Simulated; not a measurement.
**Na2ZnGaO4: a short molecular-dynamics run**

Aim: set Na2ZnGaO4 (an element-swapped structure, 16 atoms, not relaxed) in motion for 40 steps of 1 fs at constant energy, with velocities drawn for 1200 K, and see how temperature, energy and positions respond.

Method: DFT PBE, plane waves, PAW, scalar-relativistic, no spin polarisation.

### 1 Starting point

The cell holds 16 atoms (Ga2Na4O8Zn2): a = 7.091 Å, b = 5.495 Å, c = 5.293 Å, α = 90.00°, β = 90.10°, γ = 90.00°.

Structure file:

```xyz
16
Lattice="7.0910 0.0000 0.0000 0.0000 5.4950 0.0000 -0.0092 0.0000 5.2930" Properties=species:S:1:pos:R:3 pbc="T T T"
Na    5.2807    3.8190    5.2771
Na    1.7398    1.6760    2.6306
Na    3.5717    0.9726    5.2771
Na    0.0309    4.5224    2.6306
Zn    0.0120    1.0550    5.2877
Zn    3.5622    4.4400    2.6412
Ga    1.7373    3.7806    0.0000
Ga    5.2782    1.7144    2.6465
O     5.1298    3.3025    2.3024
O     1.5797    2.1925    4.9489
O     3.9385    0.8462    2.3130
O     0.3884    4.6488    4.9595
O     6.6267    1.2144    1.9002
O     3.0766    4.2806    4.5467
O     2.0252    3.7861    1.5985
O     5.5661    1.7089    4.2450
```

### 2 The run

Contents of input.yaml:

```yaml
crystal:
  lattice:
    - [7.090979, 0.0, 0.0]
    - [0.0, 5.495004, 0.0]
    - [-0.009243, 0.0, 5.292972]
  atoms:
    - { symbol: Na, position: [0.746, 0.695, 0.997] }
    - { symbol: Na, position: [0.246, 0.305, 0.497] }
    - { symbol: Na, position: [0.505, 0.177, 0.997] }
    - { symbol: Na, position: [0.005, 0.823, 0.497] }
    - { symbol: Zn, position: [0.003, 0.192, 0.999] }
    - { symbol: Zn, position: [0.503, 0.808, 0.499] }
    - { symbol: Ga, position: [0.245, 0.688, 0.0] }
    - { symbol: Ga, position: [0.745, 0.312, 0.5] }
    - { symbol: O, position: [0.724, 0.601, 0.435] }
    - { symbol: O, position: [0.224, 0.399, 0.935] }
    - { symbol: O, position: [0.556, 0.154, 0.437] }
    - { symbol: O, position: [0.056, 0.846, 0.937] }
    - { symbol: O, position: [0.935, 0.221, 0.359] }
    - { symbol: O, position: [0.435, 0.779, 0.859] }
    - { symbol: O, position: [0.286, 0.689, 0.302] }
    - { symbol: O, position: [0.786, 0.311, 0.802] }
kpoints:
  mp_grid: { grid: [1, 2, 2] }
magnetization:
  spin_polarized: false
scf:
  occupations: { method: fermi_dirac, width: 0.05 }
  lower_state_search: light
hamiltonian:
  pseudopotentials: { kind: paw }
  xc: pbe
basis:
  ecutwfc: 420
md:
  timestep: 1.0
  n_steps: 40
  ensemble: nve
  temperature: 1200.0
  initial_velocities: maxwell_boltzmann
  seed: 144454
```

Command:

```
$ dft run input.yaml --threads 2 --pin off --max-ram 2560MiB --backend cpu --events-out ev --progress --plain --runs-dir out
```

The log of the run:

```text
Warning: md: disabling space-group detection — thermal motion breaks the input geometry's symmetry, so no spatial operation reduces the k-mesh or symmetrises the density; time reversal is kept, so that k and −k are solved as one point where they differ and the mesh holds both, and exact exchange and, on two spinor components, a DFT+U term hold to it where the run has them: on two components no moment then forms, and a state that bears one, which a typed moment (crystal.atoms[].spin; refused beside efield: under a hybrid functional) reaches, can lie lower, under hf by electronvolts; crystal.symmetry.detect: false (a key that needs symmetry detection or time reversal refuses this as the deck is read) with time_reversal: false beside it drops time reversal too
Warning: RAYON_NUM_THREADS=2 ignored (pool sized by the plan → 2); use --threads N
Engine: dft, aarch64-unknown-linux-gnu
Pseudopotentials: kind: paw
Pseudopotential: Na, paw, valence charge 9, recommended cutoff 420 eV (normal), Na.paw
Pseudopotential: Zn, paw, valence charge 12, recommended cutoff 420 eV (normal), Zn.paw
Pseudopotential: Ga, paw, valence charge 13, recommended cutoff 420 eV (normal), Ga.paw
Pseudopotential: O, paw, valence charge 6, recommended cutoff 420 eV (normal), O.paw
Functional definition: PBE
  parameter kappa = 0.804
  parameter beta = 0.06672455060314922
  exchange = pbe_x(kappa = kappa, mu = beta*pi^2/3)
  correlation = pbe_c(beta = beta)
Crystal: 16 atoms, lattice volume = 206.240 Å³
Basis set: ecut = 420 eV, 4021 PW (Γ), exchange–correlation on 96×80×72 points (8 copies of the dense FFT grid, shifted against one another)
Bands: 83, of which v1, the nominal top of the filled ones, is band 67 counted from 1 (66 counted from 0)
Symmetry: 1 space group operations
k-points: 4
Non-local potential: Na, projectors of the file, l = 0: 3, l = 1: 2, l = 2: 1
Non-local potential: Zn, projectors of the file, l = 0: 2, l = 1: 2, l = 2: 3, l = 3: 1
Non-local potential: Ga, projectors of the file, l = 0: 2, l = 1: 2, l = 2: 3, l = 3: 1
Non-local potential: O, projectors of the file, l = 0: 2, l = 1: 2, l = 2: 1
PAW form: soft (Blöchl's): semilocal exchange-correlation on the pseudo side does not see the compensation charge
PAW one-centre angular grid: Na, 110 points (default); XC on 64 Gauss nodes
PAW one-centre angular grid: Zn, 590 points (default); XC on 64 Gauss nodes
PAW one-centre angular grid: Ga, 590 points (default); XC on 64 Gauss nodes
PAW one-centre angular grid: O, 110 points (default); XC on 64 Gauss nodes
Initial density: superposition of atomic densities (neutral atoms: chi_scale 0, normalization atom), corrected by the library's trained network
Initial wavefunctions: pseudopotential atomic-orbital guess
Functional: x = pbe(κ = 0.804, μ = 0.2195149727645171), c = pbe(β = 0.06672455060314922)
SCF iter   1: F=—  HF=-24686.065963 eV  |F-HF|=—  |Δ(HF+E_count)|=         —  Δρ=8.90e-3  dr2=8.46e-2  ethr=1.77e-3  ⟨swp⟩=6.0  Hψ=1349  notcnv=0  defer=1
preconditioner: auto → LDOS  [metal: Δε(μ)=0.070 eV  Ē_g=17.759 eV  σ=0.050 eV  W_gap=0.32  n_scr=56 (ndim 8)  ℏωp=29.0 eV  f_vac=0.147  D(μ)=11.69/eV (n_scr^D=122)  β→1.0]
SCF iter   2: F=—  HF=-24686.045579 eV  |F-HF|=—  |Δ(HF+E_count)|=   2.04e-2  Δρ=4.04e-3  dr2=2.20e-2  ethr=6.31e-5  ⟨swp⟩=3.0  Hψ=666  notcnv=0  defer=31
SCF iter   3: F=—  HF=-24686.045706 eV  |F-HF|=—  |Δ(HF+E_count)|=   1.27e-4  Δρ=2.99e-3  dr2=1.45e-2  ethr=1.64e-5  ⟨swp⟩=2.0  Hψ=568  notcnv=0  defer=31
SCF iter   4: F=—  HF=-24686.042804 eV  |F-HF|=—  |Δ(HF+E_count)|=   2.90e-3  Δρ=1.06e-3  dr2=1.80e-3  ethr=1.08e-5  ⟨swp⟩=2.2  Hψ=527  notcnv=0  defer=31
SCF iter   5: F=—  HF=-24686.042527 eV  |F-HF|=—  |Δ(HF+E_count)|=   2.77e-4  Δρ=6.63e-4  dr2=5.94e-4  ethr=1.34e-6  ⟨swp⟩=2.0  Hψ=554  notcnv=0  defer=31
SCF iter   6: F=—  HF=-24686.042434 eV  |F-HF|=—  |Δ(HF+E_count)|=   9.27e-5  Δρ=3.07e-4  dr2=1.99e-4  ethr=4.43e-7  ⟨swp⟩=2.0  Hψ=429  notcnv=0  defer=31
SCF iter   7: F=—  HF=-24686.042416 eV  |F-HF|=—  |Δ(HF+E_count)|=   1.84e-5  Δρ=2.19e-4  dr2=7.81e-5  ethr=1.49e-7  ⟨swp⟩=2.0  Hψ=554  notcnv=0  defer=31
SCF iter   8: F=—  HF=-24686.042024 eV  |F-HF|=—  |Δ(HF+E_count)|=   3.92e-4  Δρ=6.18e-5  dr2=6.01e-6  ethr=5.83e-8  ⟨swp⟩=2.0  Hψ=547  notcnv=0  defer=31
SCF iter   9: F=—  HF=-24686.042033 eV  |F-HF|=—  |Δ(HF+E_count)|=   9.56e-6  Δρ=3.81e-5  dr2=2.25e-6  ethr=4.49e-9  ⟨swp⟩=2.5  Hψ=559  notcnv=0  defer=31
SCF iter  10: F=—  HF=-24686.042033 eV  |F-HF|=—  |Δ(HF+E_count)|=   5.13e-7  Δρ=1.40e-5  dr2=5.65e-7  ethr=1.68e-9  ⟨swp⟩=2.0  Hψ=463  notcnv=0  defer=31
SCF iter  11: F=—  HF=-24686.042033 eV  |F-HF|=—  |Δ(HF+E_count)|=   3.53e-9  Δρ=1.02e-5  dr2=2.24e-7  ethr=4.22e-10  ⟨swp⟩=2.0  Hψ=474  notcnv=0  defer=31
SCF iter  12: F=—  HF=-24686.042033 eV  |F-HF|=—  |Δ(HF+E_count)|=   4.53e-8  Δρ=3.46e-6  dr2=2.54e-8  ethr=1.67e-10  ⟨swp⟩=2.0  Hψ=460  notcnv=0  defer=31
SCF iter  13: F=-24686.042033 eV  HF=-24686.042033 eV  |F-HF|=2.87e-9  |Δ(HF+E_count)|=  7.46e-10  Δρ=1.46e-6  dr2=3.16e-9  ethr=1.19e-11  ⟨swp⟩=4.0  Hψ=993  notcnv=0
SCF 1 converged in 13 iterations: F = -24686.042033 eV  dr2 = 3.16e-9
md step     0: t =     0.00 fs  T =  1200.0 K  F+E_penalty+E_count = -24686.04203270 eV  E_kin = 2.326680 eV  conserved = -24683.71535272 eV  (13 SCF iters)
Initial density: handed on by an earlier stage of this run
Initial wavefunctions: those handed on with the density
iter 1 solved again at ethr=3.03e-5 eV; its pass at ethr=3.10e-3 eV (dr2=4.06e-2 eV) is discarded
SCF iter   1: F=—  HF=-24686.171655 eV  |F-HF|=—  |Δ(HF+E_count)|=         —  Δρ=3.27e-3  dr2=2.36e-2  ethr=3.03e-5  ⟨swp⟩=2.5  Hψ=1333  notcnv=0
preconditioner: auto → LDOS  [metal: Δε(μ)=0.075 eV  Ē_g=17.817 eV  σ=0.050 eV  W_gap=0.33  n_scr=56 (ndim 8)  ℏωp=29.0 eV  f_vac=0.149  D(μ)=11.82/eV (n_scr^D=122)  β→1.0]
SCF iter   2: F=—  HF=-24686.169376 eV  |F-HF|=—  |Δ(HF+E_count)|=   2.28e-3  Δρ=1.34e-3  dr2=3.37e-3  ethr=1.76e-5  ⟨swp⟩=2.0  Hψ=563  notcnv=0
SCF iter   3: F=—  HF=-24686.169164 eV  |F-HF|=—  |Δ(HF+E_count)|=   2.12e-4  Δρ=9.80e-4  dr2=2.68e-3  ethr=2.51e-6  ⟨swp⟩=2.0  Hψ=502  notcnv=0
SCF iter   4: F=—  HF=-24686.168925 eV  |F-HF|=—  |Δ(HF+E_count)|=   2.39e-4  Δρ=4.03e-4  dr2=3.94e-4  ethr=2.00e-6  ⟨swp⟩=1.0  Hψ=332  notcnv=0
SCF iter   5: F=—  HF=-24686.168897 eV  |F-HF|=—  |Δ(HF+E_count)|=   2.80e-5  Δρ=2.32e-4  dr2=1.36e-4  ethr=2.94e-7  ⟨swp⟩=2.0  Hψ=372  notcnv=0
SCF iter   6: F=—  HF=-24686.168900 eV  |F-HF|=—  |Δ(HF+E_count)|=   2.89e-6  Δρ=1.73e-4  dr2=7.90e-5  ethr=1.01e-7  ⟨swp⟩=2.0  Hψ=404  notcnv=0
SCF iter   7: F=—  HF=-24686.168544 eV  |F-HF|=—  |Δ(HF+E_count)|=   3.56e-4  Δρ=7.90e-5  dr2=1.71e-5  ethr=5.90e-8  ⟨swp⟩=2.0  Hψ=541  notcnv=0
SCF iter   8: F=—  HF=-24686.168533 eV  |F-HF|=—  |Δ(HF+E_count)|=   1.07e-5  Δρ=2.35e-5  dr2=1.35e-6  ethr=1.28e-8  ⟨swp⟩=1.0  Hψ=332  notcnv=0
SCF iter   9: F=—  HF=-24686.168538 eV  |F-HF|=—  |Δ(HF+E_count)|=   5.38e-6  Δρ=1.14e-5  dr2=3.00e-7  ethr=1.00e-9  ⟨swp⟩=2.0  Hψ=370  notcnv=0
SCF iter  10: F=—  HF=-24686.168538 eV  |F-HF|=—  |Δ(HF+E_count)|=   1.35e-8  Δρ=6.51e-6  dr2=1.15e-7  ethr=2.24e-10  ⟨swp⟩=3.0  Hψ=505  notcnv=0
SCF iter  11: F=—  HF=-24686.168538 eV  |F-HF|=—  |Δ(HF+E_count)|=   9.77e-9  Δρ=3.41e-6  dr2=2.43e-8  ethr=8.58e-11  ⟨swp⟩=2.0  Hψ=344  notcnv=0
SCF iter  12: F=-24686.168538 eV  HF=-24686.168538 eV  |F-HF|=2.82e-9  |Δ(HF+E_count)|=   2.74e-9  Δρ=1.33e-6  dr2=3.64e-9  ethr=1.19e-11  ⟨swp⟩=4.0  Hψ=1009  notcnv=0
SCF 2 converged in 12 iterations: F = -24686.168538 eV  dr2 = 3.64e-9
md step     1: t =     1.00 fs  T =  1264.6 K  F+E_penalty+E_count = -24686.16853843 eV  E_kin = 2.451980 eV  conserved = -24683.71655852 eV  (12 SCF iters)
iter 1 solved again at ethr=4.14e-5 eV; its pass at ethr=3.10e-3 eV (dr2=5.55e-2 eV) is discarded
SCF iter   1: F=—  HF=-24686.579216 eV  |F-HF|=—  |Δ(HF+E_count)|=         —  Δρ=3.54e-3  dr2=2.72e-2  ethr=4.14e-5  ⟨swp⟩=2.8  Hψ=1589  notcnv=0
preconditioner: auto → LDOS  [metal: Δε(μ)=0.072 eV  Ē_g=17.827 eV  σ=0.050 eV  W_gap=0.32  n_scr=56 (ndim 8)  ℏωp=29.0 eV  f_vac=0.149  D(μ)=11.99/eV (n_scr^D=122)  β→1.0]
```

### 3 The output, continued

Output, continued:

```text
SCF iter   2: F=—  HF=-24686.576835 eV  |F-HF|=—  |Δ(HF+E_count)|=   2.38e-3  Δρ=1.42e-3  dr2=3.79e-3  ethr=2.03e-5  ⟨swp⟩=2.0  Hψ=573  notcnv=0
SCF iter   3: F=—  HF=-24686.576513 eV  |F-HF|=—  |Δ(HF+E_count)|=   3.23e-4  Δρ=1.02e-3  dr2=2.80e-3  ethr=2.83e-6  ⟨swp⟩=2.0  Hψ=504  notcnv=0
SCF iter   4: F=—  HF=-24686.576265 eV  |F-HF|=—  |Δ(HF+E_count)|=   2.47e-4  Δρ=4.19e-4  dr2=4.22e-4  ethr=2.09e-6  ⟨swp⟩=2.0  Hψ=336  notcnv=0
SCF iter   5: F=—  HF=-24686.576241 eV  |F-HF|=—  |Δ(HF+E_count)|=   2.42e-5  Δρ=2.71e-4  dr2=1.64e-4  ethr=3.15e-7  ⟨swp⟩=2.0  Hψ=421  notcnv=0
SCF iter   6: F=—  HF=-24686.576209 eV  |F-HF|=—  |Δ(HF+E_count)|=   3.23e-5  Δρ=1.54e-4  dr2=6.72e-5  ethr=1.23e-7  ⟨swp⟩=2.0  Hψ=422  notcnv=0
SCF iter   7: F=—  HF=-24686.575900 eV  |F-HF|=—  |Δ(HF+E_count)|=   3.09e-4  Δρ=7.08e-5  dr2=1.22e-5  ethr=5.02e-8  ⟨swp⟩=2.0  Hψ=536  notcnv=0
SCF iter   8: F=—  HF=-24686.575899 eV  |F-HF|=—  |Δ(HF+E_count)|=   7.42e-7  Δρ=2.56e-5  dr2=1.47e-6  ethr=9.07e-9  ⟨swp⟩=2.0  Hψ=501  notcnv=0
SCF iter   9: F=—  HF=-24686.575899 eV  |F-HF|=—  |Δ(HF+E_count)|=   3.43e-9  Δρ=2.14e-5  dr2=8.01e-7  ethr=1.09e-9  ⟨swp⟩=2.0  Hψ=409  notcnv=0
SCF iter  10: F=—  HF=-24686.575899 eV  |F-HF|=—  |Δ(HF+E_count)|=   1.27e-7  Δρ=1.21e-5  dr2=3.20e-7  ethr=5.97e-10  ⟨swp⟩=2.0  Hψ=417  notcnv=0
SCF iter  11: F=—  HF=-24686.575899 eV  |F-HF|=—  |Δ(HF+E_count)|=   3.32e-8  Δρ=6.21e-6  dr2=6.71e-8  ethr=2.39e-10  ⟨swp⟩=1.5  Hψ=336  notcnv=0
SCF iter  12: F=—  HF=-24686.575899 eV  |F-HF|=—  |Δ(HF+E_count)|=   6.17e-9  Δρ=3.00e-6  dr2=1.88e-8  ethr=5.01e-11  ⟨swp⟩=2.0  Hψ=368  notcnv=0
SCF iter  13: F=-24686.575899 eV  HF=-24686.575899 eV  |F-HF|=6.20e-9  |Δ(HF+E_count)|=   1.29e-9  Δρ=1.69e-6  dr2=6.38e-9  ethr=1.19e-11  ⟨swp⟩=3.0  Hψ=877  notcnv=0
SCF 3 converged in 13 iterations: F = -24686.575899 eV  dr2 = 6.38e-9
md step     2: t =     2.00 fs  T =  1472.8 K  F+E_penalty+E_count = -24686.57589925 eV  E_kin = 2.855675 eV  conserved = -24683.72022426 eV  (13 SCF iters)
[... from here on, the SCF cycles and remarks between the steps are left out ...]
md step     3: t =     3.00 fs  T =  1794.8 K  F+E_penalty+E_count = -24687.20564598 eV  E_kin = 3.479938 eV  conserved = -24683.72570762 eV  (13 SCF iters)
md step     4: t =     4.00 fs  T =  2185.8 K  F+E_penalty+E_count = -24687.97003640 eV  E_kin = 4.237996 eV  conserved = -24683.73204059 eV  (14 SCF iters)
md step     5: t =     5.00 fs  T =  2593.6 K  F+E_penalty+E_count = -24688.76699214 eV  E_kin = 5.028825 eV  conserved = -24683.73816672 eV  (7 SCF iters)
md step     6: t =     6.00 fs  T =  2967.3 K  F+E_penalty+E_count = -24689.49651844 eV  E_kin = 5.753347 eV  conserved = -24683.74317132 eV  (6 SCF iters)
md step     7: t =     7.00 fs  T =  3264.1 K  F+E_penalty+E_count = -24690.07512865 eV  E_kin = 6.328696 eV  conserved = -24683.74643268 eV  (6 SCF iters)
md step     8: t =     8.00 fs  T =  3454.6 K  F+E_penalty+E_count = -24690.44588895 eV  E_kin = 6.698217 eV  conserved = -24683.74767159 eV  (6 SCF iters)
md step     9: t =     9.00 fs  T =  3525.8 K  F+E_penalty+E_count = -24690.58317865 eV  E_kin = 6.836254 eV  conserved = -24683.74692431 eV  (7 SCF iters)
md step    10: t =    10.00 fs  T =  3480.3 K  F+E_penalty+E_count = -24690.49249196 eV  E_kin = 6.748014 eV  conserved = -24683.74447813 eV  (18 SCF iters)
md step    11: t =    11.00 fs  T =  3334.6 K  F+E_penalty+E_count = -24690.20625848 eV  E_kin = 6.465461 eV  conserved = -24683.74079782 eV  (8 SCF iters)
md step    12: t =    12.00 fs  T =  3115.3 K  F+E_penalty+E_count = -24689.77678780 eV  E_kin = 6.040328 eV  conserved = -24683.73645940 eV  (6 SCF iters)
md step    13: t =    13.00 fs  T =  2854.9 K  F+E_penalty+E_count = -24689.26736670 eV  E_kin = 5.535280 eV  conserved = -24683.73208628 eV  (7 SCF iters)
md step    14: t =    14.00 fs  T =  2586.2 K  F+E_penalty+E_count = -24688.74256938 eV  E_kin = 5.014299 eV  conserved = -24683.72827027 eV  (8 SCF iters)
md step    15: t =    15.00 fs  T =  2338.2 K  F+E_penalty+E_count = -24688.25907030 eV  E_kin = 4.533595 eV  conserved = -24683.72547539 eV  (6 SCF iters)
md step    16: t =    16.00 fs  T =  2132.4 K  F+E_penalty+E_count = -24687.85843443 eV  E_kin = 4.134487 eV  conserved = -24683.72394742 eV  (7 SCF iters)
md step    17: t =    17.00 fs  T =  1980.3 K  F+E_penalty+E_count = -24687.56319368 eV  E_kin = 3.839522 eV  conserved = -24683.72367137 eV  (8 SCF iters)
md step    18: t =    18.00 fs  T =  1883.8 K  F+E_penalty+E_count = -24687.37682712 eV  E_kin = 3.652425 eV  conserved = -24683.72440175 eV  (6 SCF iters)
md step    19: t =    19.00 fs  T =  1836.9 K  F+E_penalty+E_count = -24687.28722917 eV  E_kin = 3.561475 eV  conserved = -24683.72575446 eV  (8 SCF iters)
md step    20: t =    20.00 fs  T =  1828.4 K  F+E_penalty+E_count = -24687.27234424 eV  E_kin = 3.545022 eV  conserved = -24683.72732214 eV  (19 SCF iters)
md step    21: t =    21.00 fs  T =  1845.1 K  F+E_penalty+E_count = -24687.30625027 eV  E_kin = 3.577478 eV  conserved = -24683.72877260 eV  (7 SCF iters)
md step    22: t =    22.00 fs  T =  1874.4 K  F+E_penalty+E_count = -24687.36422875 eV  E_kin = 3.634328 eV  conserved = -24683.72990029 eV  (6 SCF iters)
md step    23: t =    23.00 fs  T =  1905.9 K  F+E_penalty+E_count = -24687.42606185 eV  E_kin = 3.695438 eV  conserved = -24683.73062422 eV  (6 SCF iters)
md step    24: t =    24.00 fs  T =  1932.3 K  F+E_penalty+E_count = -24687.47753572 eV  E_kin = 3.746585 eV  conserved = -24683.73095054 eV  (6 SCF iters)
md step    25: t =    25.00 fs  T =  1949.4 K  F+E_penalty+E_count = -24687.51059842 eV  E_kin = 3.779668 eV  conserved = -24683.73093063 eV  (6 SCF iters)
md step    26: t =    26.00 fs  T =  1955.8 K  F+E_penalty+E_count = -24687.52274353 eV  E_kin = 3.792110 eV  conserved = -24683.73063307 eV  (6 SCF iters)
md step    27: t =    27.00 fs  T =  1952.6 K  F+E_penalty+E_count = -24687.51604981 eV  E_kin = 3.785921 eV  conserved = -24683.73012869 eV  (6 SCF iters)
md step    28: t =    28.00 fs  T =  1942.7 K  F+E_penalty+E_count = -24687.49610186 eV  E_kin = 3.766613 eV  conserved = -24683.72948894 eV  (5 SCF iters)
md step    29: t =    29.00 fs  T =  1930.0 K  F+E_penalty+E_count = -24687.47086658 eV  E_kin = 3.742078 eV  conserved = -24683.72878839 eV  (6 SCF iters)
md step    30: t =    30.00 fs  T =  1919.4 K  F+E_penalty+E_count = -24687.44953576 eV  E_kin = 3.721435 eV  conserved = -24683.72810070 eV  (17 SCF iters)
md step    31: t =    31.00 fs  T =  1915.4 K  F+E_penalty+E_count = -24687.44133565 eV  E_kin = 3.713836 eV  conserved = -24683.72749971 eV  (6 SCF iters)
md step    32: t =    32.00 fs  T =  1922.4 K  F+E_penalty+E_count = -24687.45433821 eV  E_kin = 3.727281 eV  conserved = -24683.72705755 eV  (5 SCF iters)
md step    33: t =    33.00 fs  T =  1943.1 K  F+E_penalty+E_count = -24687.49436649 eV  E_kin = 3.767536 eV  conserved = -24683.72683049 eV  (5 SCF iters)
md step    34: t =    34.00 fs  T =  1979.1 K  F+E_penalty+E_count = -24687.56412693 eV  E_kin = 3.837275 eV  conserved = -24683.72685174 eV  (6 SCF iters)
md step    35: t =    35.00 fs  T =  2029.8 K  F+E_penalty+E_count = -24687.66268958 eV  E_kin = 3.935561 eV  conserved = -24683.72712814 eV  (4 SCF iters)
md step    36: t =    36.00 fs  T =  2092.8 K  F+E_penalty+E_count = -24687.78538053 eV  E_kin = 4.057740 eV  conserved = -24683.72764043 eV  (5 SCF iters)
md step    37: t =    37.00 fs  T =  2164.0 K  F+E_penalty+E_count = -24687.92407487 eV  E_kin = 4.195726 eV  conserved = -24683.72834883 eV  (5 SCF iters)
md step    38: t =    38.00 fs  T =  2237.7 K  F+E_penalty+E_count = -24688.06781790 eV  E_kin = 4.338618 eV  conserved = -24683.72919954 eV  (5 SCF iters)
md step    39: t =    39.00 fs  T =  2307.3 K  F+E_penalty+E_count = -24688.20367746 eV  E_kin = 4.473548 eV  conserved = -24683.73012971 eV  (5 SCF iters)
iter 1 solved again at ethr=2.45e-5 eV; its pass at ethr=3.10e-3 eV (dr2=3.28e-2 eV) is discarded
SCF iter   1: F=—  HF=-24688.319684 eV  |F-HF|=—  |Δ(HF+E_count)|=         —  Δρ=4.37e-3  dr2=3.38e-2  ethr=2.45e-5  ⟨swp⟩=2.8  Hψ=1697  notcnv=0
preconditioner: auto → LDOS  [metal: Δε(μ)=0.024 eV  Ē_g=16.845 eV  σ=0.050 eV  W_gap=0.12  n_scr=56 (ndim 8)  ℏωp=29.0 eV  f_vac=0.101  D(μ)=18.81/eV (n_scr^D=236)  β→1.0]
SCF iter   2: F=—  HF=-24688.317709 eV  |F-HF|=—  |Δ(HF+E_count)|=   1.97e-3  Δρ=1.51e-3  dr2=3.47e-3  ethr=2.45e-5  ⟨swp⟩=2.0  Hψ=559  notcnv=0
SCF iter   3: F=—  HF=-24688.318079 eV  |F-HF|=—  |Δ(HF+E_count)|=   3.70e-4  Δρ=1.01e-3  dr2=2.02e-3  ethr=2.59e-6  ⟨swp⟩=2.0  Hψ=520  notcnv=0
SCF iter   4: F=—  HF=-24688.317744 eV  |F-HF|=—  |Δ(HF+E_count)|=   3.35e-4  Δρ=4.31e-4  dr2=5.10e-4  ethr=1.50e-6  ⟨swp⟩=2.0  Hψ=420  notcnv=0
SCF iter   5: F=—  HF=-24688.317736 eV  |F-HF|=—  |Δ(HF+E_count)|=   7.74e-6  Δρ=1.98e-4  dr2=9.60e-5  ethr=3.81e-7  ⟨swp⟩=2.0  Hψ=372  notcnv=0
SCF iter   6: F=—  HF=-24688.317738 eV  |F-HF|=—  |Δ(HF+E_count)|=   2.02e-6  Δρ=1.15e-4  dr2=3.85e-5  ethr=7.16e-8  ⟨swp⟩=2.0  Hψ=562  notcnv=0
SCF iter   7: F=—  HF=-24688.317736 eV  |F-HF|=—  |Δ(HF+E_count)|=   2.51e-6  Δρ=7.04e-5  dr2=1.51e-5  ethr=2.87e-8  ⟨swp⟩=2.0  Hψ=362  notcnv=0
SCF iter   8: F=—  HF=-24688.317742 eV  |F-HF|=—  |Δ(HF+E_count)|=   6.66e-6  Δρ=3.76e-5  dr2=3.65e-6  ethr=1.12e-8  ⟨swp⟩=2.0  Hψ=384  notcnv=0
SCF iter   9: F=—  HF=-24688.317742 eV  |F-HF|=—  |Δ(HF+E_count)|=   2.02e-7  Δρ=1.57e-5  dr2=6.51e-7  ethr=2.73e-9  ⟨swp⟩=2.0  Hψ=412  notcnv=0
SCF iter  10: F=—  HF=-24688.317742 eV  |F-HF|=—  |Δ(HF+E_count)|=   3.08e-9  Δρ=8.32e-6  dr2=1.69e-7  ethr=4.86e-10  ⟨swp⟩=1.0  Hψ=332  notcnv=0
SCF iter  11: F=—  HF=-24688.317742 eV  |F-HF|=—  |Δ(HF+E_count)|=   1.22e-9  Δρ=5.40e-6  dr2=5.93e-8  ethr=1.26e-10  ⟨swp⟩=2.0  Hψ=372  notcnv=0
SCF iter  12: F=-24688.317742 eV  HF=-24688.317742 eV  |F-HF|=1.02e-8  |Δ(HF+E_count)|=   5.95e-9  Δρ=2.54e-6  dr2=1.27e-8  ethr=1.19e-11  ⟨swp⟩=3.0  Hψ=1113  notcnv=0
SCF 41 converged in 12 iterations: F = -24688.317742 eV  dr2 = 1.27e-8
md step    40: t =    40.00 fs  T =  2365.6 K  F+E_penalty+E_count = -24688.31774198 eV  E_kin = 4.586671 eV  conserved = -24683.73107053 eV  (12 SCF iters)
SCF converged after 12 iterations
Free energy (F): -24688.317742 eV
Harris-Foulkes:  -24688.317742 eV  (|F-HF|=1.02e-8)
Internal energy: -24688.169582 eV  (E = F + TS)
E sigma→0 (E₀):  -24688.243662 eV
Entropy (-TS):   -0.148160 eV (-9.260 meV/atom)
Fermi energy:    4.246867 eV
--- Per-component energies (eV) ---
  E_band       = -962.082160
  E_kinetic    = 2375.923565
  E_local      = -15198.700513  (includes V_loc(G=0)·N_el)
  E_nonlocal   = 2947.320890
  E_hartree    = 6084.697232
  E_xc         = -1154.764929
  E_vxc        = -1168.683298  (∫ρ·V_xc dr)
  E_paw        = -9966.748487  (= ΣΔE_a)
  E_vpaw       = -2087.352708  (= ΣTr[D̂ρ^β])
  E_aug_tail   = 0.018190  (compensation charges beyond the density's cutoff)
  E_ewald      = -9775.915530
  E_smearing   = -0.148160  (= −TS)
  E_closure    = -0.000000  (closes the sum)
  Σ components = -24688.317742   (vs F -24688.317742, Δ=0.00e0)
--- Forces (eV/Å), atoms counted from 1 ---
  atom   1  Na     0.17208066     0.41810829     0.72167853
  atom   2  Na     0.68985120    -0.16629181    -0.82206713
  atom   3  Na    -0.08039775    -0.74438697     0.62810564
  atom   4  Na    -0.08365070     1.48613205     0.59004263
  atom   5  Zn    -0.73616921    -0.85561300    -0.02631089
  atom   6  Zn    -0.31998583    -0.33096349     0.17551997
  atom   7  Ga     0.28172529    -0.42120671     0.14266255
  atom   8  Ga    -1.74167725    -0.34327178     1.30989224
  atom   9  O     -3.86958930     0.66553357    -1.10138176
  atom  10  O     -2.19188937     2.25432352     1.35372037
  atom  11  O      1.74586895    -0.31682061     0.66525754
  atom  12  O      1.40973157     0.61619213     0.95410742
  atom  13  O      0.01349603    -0.78605465    -1.81898631
  atom  14  O     -1.44442487    -0.49075969    -0.60493325
  atom  15  O      3.86952388     0.00263172    -1.52090719
  atom  16  O      2.28548936    -0.98756329    -0.64662834
  max |Σ_I F_I| component: 2.28e-4 eV/Å
--- MD trajectory: 40 steps, t = 0.0 → 40.0 fs ---
  final state: T = 2365.6 K   F+E_penalty+E_count = -24688.31774198 eV   E_kin = 4.586671 eV
  conserved energy: peak-to-peak 3.232e-2 eV (2.020e-3 eV/atom) over 40.0 fs
```

Run time: 2.7 min. Hardware: 2 threads of Arm Neoverse N1, shared host; peak memory 0.6 GiB.

[end of part 1 of 2]
